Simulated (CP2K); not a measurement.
# GeNH4 (SMILES [NH][GeH3]) in CP2K

Wanted: the energy of GeNH4.

Program for the calculation: CP2K 2026.2.

7 further runs of the same task are left out: 1 that didn't finish, 6 set aside as unsound or not needed.

## (1) The system as given

GeNH4: 6 atoms, total charge 0, spin state doublet. As SMILES, `[NH][GeH3]`. The shape comes from GFN2-xTB, which is rough for such elements, and wasn't checked as a minimum.

Bond lengths: N1–Ge2 1.750 Å, N1–H3 1.008 Å, Ge2–H4 1.487 Å, Ge2–H5 1.509 Å, Ge2–H6 1.509 Å. Angles: N1–Ge2–H4 107.5°, N1–Ge2–H5 111.5°, N1–Ge2–H6 112.4°, Ge2–N1–H3 124.4°, H4–Ge2–H5 109.7°, H4–Ge2–H6 110.1°, H5–Ge2–H6 105.7°.

## (2) The run

Contents of molecule.inp:

```
&FORCE_EVAL
  METHOD QS
  &DFT
    MULTIPLICITY 2
    UKS T
    &QS
      METHOD XTB
      EPS_DEFAULT 1.0E-10
      &XTB
        GFN_TYPE 1
        CHECK_ATOMIC_CHARGES F
      &END
    &END
    # no periodic images
    &POISSON
      PERIODIC NONE
      POISSON_SOLVER ANALYTIC
    &END
    # SCF settings
    &SCF
      SCF_GUESS ATOMIC
      EPS_SCF 1.0E-06
      MAX_SCF 100
      ADDED_MOS 8
      &DIAGONALIZATION
        ALGORITHM STANDARD
      &END
      &MIXING
        METHOD BROYDEN_MIXING
        ALPHA 0.3
        NBUFFER 8
      &END
    &END
    # extra output
    &PRINT
      &MOMENTS
        PERIODIC F
        REFERENCE COM
        MAX_MOMENT 1
      &END
      &MO ON
        ENERGIES T
        OCCUPATION_NUMBERS T
        NDIGITS 6
        &EACH
          QS_SCF 0
        &END
        ADD_LAST NUMERIC
      &END
      &HIRSHFELD OFF
      &END
    &END
  &END
  # atoms, cell and kinds
  &SUBSYS
    # box in angstrom
    &CELL
      ABC 18.5 18.4 18.3
      PERIODIC NONE
    &END
    &COORD
      N      0.435880    -1.179850     0.467670
      Ge    -0.250880     0.263610    -0.245510
      H      1.163620    -1.178980     1.164870
      H     -1.324780    -0.166750    -1.180150
      H      0.789630     1.057040    -0.997430
      H     -0.813480     1.204930     0.790550
    &END
    &TOPOLOGY
      &CENTER_COORDINATES
      &END
    &END
  &END
&END

&GLOBAL
  PROJECT molecule
  RUN_TYPE SINGLE_POINT
  PRINT_LEVEL MEDIUM
&END
```

The run is started by

```
$ OMP_NUM_THREADS=1 cp2k.psmp -i molecule.inp > molecule.out 2>&1
```

Log:

```text
*******************************************************************************
 *   ___                                                                       *
 *  /   \                                                                      *
 * [ABORT]                                                                     *
 *  \___/               invalid value for enumeration:SINGLE_POINT             *
 *    |                                                                        *
 *  O/|                                                                        *
 * /| |                                                                        *
 * / \                                     input/input_enumeration_types.F:215 *
 *******************************************************************************

 ===== Routine Calling Stack =====

            4 val_create_parsing
            3 section_vals_parse
            2 section_vals_parse
            1 read_input

Program received signal SIGABRT: Process abort signal.

Backtrace for this error:
#0  0x570effc5f957 in ???
#1  0x570f20514cac in __pthread_kill_implementation
#2  0x570f204bbfb7 in raise
#3  0x570f204a5d37 in abort
#4  0x570f00332d83 in ???
#5  0x570f00334297 in ???
#6  0x570f00334497 in ???
#7  0x570f0049226f in ???
#8  0x570f004a183b in ???
#9  0x570f004a367b in ???
#10  0x570f004a38f7 in ???
#11  0x570effd79807 in ???
#12  0x570f005e4e8b in ???
#13  0x570f005e9d0b in ???
#14  0x570effd00db3 in ???
#15  0x570effcfef13 in ???
#16  0x570f204a6573 in __libc_start_call_main
#17  0x570f204a6657 in __libc_start_main_impl
#18  0x570effcff06f in ???
#19  0xffffffffffffffff in ???
```

Run time: 0.34 s. Hardware: 1 thread of Arm Neoverse N1, shared host; peak memory 0.13 GiB.

## (3) Diagnosis

The input was rejected.

The log says `\___/               invalid value for enumeration:SINGLE_POINT`. Cause: unknown run type.
